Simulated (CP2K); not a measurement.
# C2H5BO2 (SMILES BC(=O)OC): a chain of runs, part 2 of 2

CP2K 2026.2.

### Step 5. The doublet anion: a geometry optimisation at PM3 (run 4)

The input, calc.inp:

```
&GLOBAL
 PROJECT calc
 RUN_TYPE GEO_OPT
 PRINT_LEVEL LOW
&END GLOBAL
&FORCE_EVAL
 METHOD QS
 &DFT
  CHARGE -1
  MULTIPLICITY 2
  UNRESTRICTED_KOHN_SHAM T
  ! Quickstep
  &QS
   METHOD PM3
   EPS_DEFAULT 1.0E-10
   &SE
    &COULOMB
     CUTOFF [angstrom] 50
     RC_RANGE [angstrom] 0
    &END COULOMB
    &EXCHANGE
     CUTOFF [angstrom] 50
     RC_RANGE [angstrom] 0
    &END EXCHANGE
   &END SE
  &END QS
  &POISSON
   PERIODIC NONE
   POISSON_SOLVER ANALYTIC
  &END POISSON
  ! self-consistent field
  &SCF
   SCF_GUESS ATOMIC
   EPS_SCF 1.0E-06
   MAX_SCF 40
   &OT
    MINIMIZER CG
    PRECONDITIONER FULL_SINGLE_INVERSE
    LINESEARCH 3PNT
   &END OT
   &OUTER_SCF
    EPS_SCF 1.0E-06
    MAX_SCF 10
   &END OUTER_SCF
  &END SCF
  &PRINT
   &MOMENTS
    PERIODIC F
    REFERENCE COM
    MAX_MOMENT 1
   &END MOMENTS
   &MULLIKEN OFF
   &END MULLIKEN
   &HIRSHFELD OFF
   &END HIRSHFELD
  &END PRINT
 &END DFT
 &SUBSYS
  ! box in angstrom
  &CELL
   ABC 13.5 11.8 15.4
   PERIODIC NONE
  &END CELL
  &COORD
   B      6.140488     6.092955     6.137787
   C      7.308877     6.097866     7.217654
   O      8.497130     6.281501     7.067155
   O      6.847447     5.857077     8.473419
   C      7.743722     5.823777     9.563746
   H      5.002870     5.942580     6.426001
   H      6.358460     6.241815     4.984731
   H      8.262497     6.779589     9.693227
   H      7.087060     5.628568    10.415269
   H      8.480259     5.020411     9.457110
  &END COORD
 &END SUBSYS
&END FORCE_EVAL
&MOTION
 &GEO_OPT
  OPTIMIZER LBFGS
  MAX_ITER 100
  MAX_FORCE 4.5E-04
  RMS_FORCE 3.0E-04
 &END GEO_OPT
 &PRINT
  &TRAJECTORY
   &EACH
    GEO_OPT 1
   &END EACH
  &END TRAJECTORY
  &FORCES ON
   &EACH
    GEO_OPT 1
   &END EACH
  &END FORCES
  &RESTART OFF
  &END RESTART
  &RESTART_HISTORY OFF
  &END RESTART_HISTORY
 &END PRINT
&END MOTION
```

The run is started by

```console
OMP_NUM_THREADS=1 cp2k.psmp calc.inp > calc.out
```

What it wrote:

```text
CP2K| version string:                                       CP2K version 2026.2
[...]
 GLOBAL| Method name                                                        CP2K
[...]
 GLOBAL| Run type                                                        GEO_OPT
[...]
                             - Atoms:                                         10
[...]
                             - Spherical basis functions:                     25
[...]
 Number of electrons:                                                         15
[...]
     1 OT CG       0.64E-01    0.1     0.13886347       -30.0412842430 -3.00E+01
[...]
  *** SCF run converged in    21 steps ***
[...]
 ENERGY| Total FORCE_EVAL ( QS ) energy [hartree]            -35.258977159194814
[...]
 OPT| Step number                                                              1
[...]
 OPT| Total energy [hartree]                                      -35.2610082750
[...]
 OPT| Step number                                                             11
[...]
 OPT| Total energy [hartree]                                      -35.2636380023
[...]
 OPT| Step number                                                             12
[...]
 OPT| Total energy [hartree]                                      -35.2636401409
[...]
 ***                    GEOMETRY OPTIMIZATION COMPLETED                      ***
[...]
    13 OT CG       0.44E+00    0.0     0.00000080       -35.2636401408 -2.21E-10
  *** SCF run converged in    13 steps ***
  Core-core repulsion energy [eV]:                           2043.56780339799070
  Core Hamiltonian energy [eV]:                             -1547.63327081078455
  Two-electron integral energy [eV]:                        -2911.01396127693897
  Electronic energy [eV]:                                   -3003.14025144925427
  Total energy [eV]:                                         -959.57244805126334
  Atomic reference energy [eV]:                               955.78840271162687
  Heat of formation [kcal/mol]:                               -87.26216546652552
[...]
 SE_DIPOLE| Moment [Debye]         -1.45105846       0.52258164      -5.10557741
 SE_DIPOLE| Derivative [a.u.]       0.00000000       0.00000000       0.00000000
 ENERGY| Total FORCE_EVAL ( QS ) energy [hartree]            -35.263640140817920
[...]
```

It took 20 s on 1 thread of Intel Xeon Platinum 8259CL at 2.50GHz (Skylake/Cascade Lake), shared host; peak memory 0.18 GiB.

The path in brief:

| step | energy from the first frame kept (eV) | largest force (eV/Å) |
| --- | --- | --- |
| 1 | 0.0000 | 2.7587 |
| 2 | -0.0536 | 0.6276 |
| 3 | -0.0595 | 0.2560 |
| 4 | -0.0630 | 0.2400 |
| 5 | -0.0677 | 0.2806 |
| 6 | -0.0691 | 0.2476 |
| 7 | -0.0698 | 0.0747 |
| 8 | -0.0703 | 0.0567 |
| 9 | -0.0710 | 0.1207 |
| 10 | -0.0713 | 0.1420 |
| 11 | -0.0716 | 0.0523 |
| 12 | -0.0716 | 0.0135 |
| 13 | -0.0716 | 0.0135 |

After the run. Bond lengths: B1–C2 1.503 Å, C2–O3 1.234 Å, C2–O4 1.393 Å, O4–C5 1.401 Å, B1–H6 1.190 Å, B1–H7 1.189 Å, C5–H8 1.097 Å, C5–H9 1.095 Å, C5–H10 1.097 Å. Some angles: B1–C2–O3 133.1°, B1–C2–O4 112.1°, O3–C2–O4 114.8°, C2–O4–C5 119.7°, C2–B1–H6 125.8°, C2–B1–H7 124.2°, O4–C5–H8 112.6°, O4–C5–H9 104.2°, O4–C5–H10 112.6°, H6–B1–H7 110.0°.

### Step 6. Energy and gradient at PM3 (run 5)

The input, run.inp:

```
&GLOBAL
  PROJECT_NAME run
  RUN_TYPE ENERGY_FORCE
  PRINT_LEVEL MEDIUM
&END GLOBAL

&FORCE_EVAL
  METHOD QS
  &DFT
    &QS
      METHOD PM3
      EPS_DEFAULT 1.0E-10
      &SE
        &COULOMB
          CUTOFF [angstrom] 50
          RC_RANGE [angstrom] 0
        &END COULOMB
        &EXCHANGE
          CUTOFF [angstrom] 50
          RC_RANGE [angstrom] 0
        &END EXCHANGE
      &END SE
    &END QS
    &POISSON
      PERIODIC NONE
      POISSON_SOLVER ANALYTIC
    &END POISSON
    &SCF
      SCF_GUESS ATOMIC
      EPS_SCF 1.0E-06
      MAX_SCF 100
      &DIAGONALIZATION
        ALGORITHM STANDARD
      &END DIAGONALIZATION
      &MIXING
        METHOD DIRECT_P_MIXING
        ALPHA 0.4
      &END MIXING
    &END SCF
    &PRINT
      &MOMENTS
        PERIODIC F
        REFERENCE COM
        MAX_MOMENT 1
      &END MOMENTS
      &MO ON
        ENERGIES T
        OCCUPATION_NUMBERS T
        NDIGITS 6
        &EACH
          QS_SCF 0
        &END EACH
        ADD_LAST NUMERIC
      &END MO
      &HIRSHFELD OFF
      &END HIRSHFELD
    &END PRINT
  &END DFT
  &SUBSYS
    &CELL
      ABC 13.5 11.8 15.4
      PERIODIC NONE
    &END CELL
    &COORD
      B      6.163034     6.091222     6.161106
      C      7.274960     6.097370     7.172682
      O      8.493532     6.272764     7.085093
      O      6.811242     5.854578     8.463334
      C      7.716150     5.823472     9.531918
      H      5.006468     5.940204     6.398054
      H      6.321967     6.238970     4.992131
      H      8.243570     6.775686     9.665637
      H      7.089680     5.627634    10.407869
      H      8.460402     5.024314     9.429945
    &END COORD
  &END SUBSYS
  &PRINT
    &FORCES ON
    &END FORCES
  &END PRINT
&END FORCE_EVAL
```

The run is started by

```console
OMP_NUM_THREADS=1 cp2k.psmp run.inp > run.out
```

What it wrote:

```text
CP2K| version string:                                       CP2K version 2026.2
[...]
 GLOBAL| Method name                                                        CP2K
[...]
 GLOBAL| Run type                                                   ENERGY_FORCE
[...]
                             - Atoms:                                         10
[...]
                             - Spherical basis functions:                     25
[...]
 Number of electrons:                                                         28
[...]
     1 P_Mix/Diag. 0.40E+00    0.0     0.74717102       -28.1865075180 -2.82E+01
[...]
    20 DIIS/Diag.  0.26E-06    0.0     0.00000086       -35.2345360345 -8.16E-12
  *** SCF run converged in    20 steps ***
  Core-core repulsion energy [eV]:                           2043.56771309219198
  Core Hamiltonian energy [eV]:                             -1517.46873018414863
  Two-electron integral energy [eV]:                        -2969.75893590156920
  Electronic energy [eV]:                                   -3002.34819813493323
  Total energy [eV]:                                         -958.78048504274125
  Atomic reference energy [eV]:                               955.78840271162687
  Heat of formation [kcal/mol]:                               -68.99906318042571
[...]
 SE_DIPOLE| Moment [Debye]          1.64833807       0.21528466       0.03057156
 SE_DIPOLE| Derivative [a.u.]       0.00000000       0.00000000       0.00000000
 ENERGY| Total FORCE_EVAL ( QS ) energy [hartree]            -35.234536034511883
 FORCES| Atomic forces [hartree/bohr]
 FORCES|   Atom     x               y               z               |f|
 FORCES|      1 -3.39497589E-02  2.39641655E-04 -3.42908688E-02   4.82546086E-02
 FORCES|      2  6.71404219E-02  1.28918034E-03  5.49922170E-02   8.67965562E-02
 FORCES|      3 -4.23091261E-02 -5.20704568E-03 -2.82468544E-03   4.27218249E-02
 FORCES|      4  1.75153660E-03  3.60581088E-03 -2.45915825E-02   2.49161731E-02
 FORCES|      5  6.12930036E-03 -2.37051384E-04  6.91990242E-03   9.24713825E-03
 FORCES|      6  3.51699651E-03  4.02484585E-04  8.55216567E-04   3.64179265E-03
 FORCES|      7  6.98462181E-04 -3.60379131E-04  3.03077228E-03   3.13102270E-03
 FORCES|      8 -8.20957637E-04  5.84471886E-04 -1.00711241E-03   1.42472953E-03
 FORCES|      9 -1.44084718E-03  8.32911438E-05 -1.83424210E-03   2.33397132E-03
 FORCES|     10 -7.16027645E-04 -4.00404298E-04 -1.24961697E-03   1.49484506E-03
 FORCES| Sum     1.38777878E-16 -2.01227923E-16  2.77555756E-16
 FORCES| Total atomic force                                       3.69850205E-16
[...]
```

Wall time 1.1 s (1 thread of Intel Xeon Platinum 8259CL at 2.50GHz (Skylake/Cascade Lake), shared host); peak memory 0.18 GiB.

### Step 7. What came out

What follows sums up all 2 parts.

```
                                                              quantity                      value
                                   run 1, PM3: total energy at the end               -35.24021 Eh
                                             run 1, PM3: dipole moment                     1.76 D
                                         run 1, PM3: heat of formation             -72.6 kcal/mol
                                    doublet anion, run 2: total energy               -35.25898 Eh
       doublet anion, run 2: heat of formation at this unrelaxed shape             -84.3 kcal/mol
                        doublet anion, run 2: largest force on an atom                 3.351 eV/Å
                         doublet anion, run 4: total energy at the end               -35.26364 Eh
                               doublet anion, run 4: heat of formation             -87.3 kcal/mol
                                              run 5, PM3: total energy               -35.23454 Eh
                                             run 5, PM3: dipole moment                     1.66 D
                                               run 5, PM3: HOMO energy                  -10.99 eV
                 run 5, PM3: heat of formation at this unrelaxed shape             -69.0 kcal/mol
                                  run 5, PM3: largest force on an atom                 4.463 eV/Å
                                                  doublet anion, run 3  no result (not converged)
adiabatic electron affinity (to the doublet anion, no zero-point term)                   0.638 eV
```

What this shows: The adiabatic electron affinity (to the doublet anion, no zero-point term) is 0.64 eV (61.5 kJ/mol). The largest force (run 5, PM3) is 4.46 eV/Å: the shape isn't a stationary point for this species at this level. The optimisation (run 1, PM3) took 24 steps. The optimisation (doublet anion, run 4) took 12 steps. 1 of the 5 runs did not end normally.
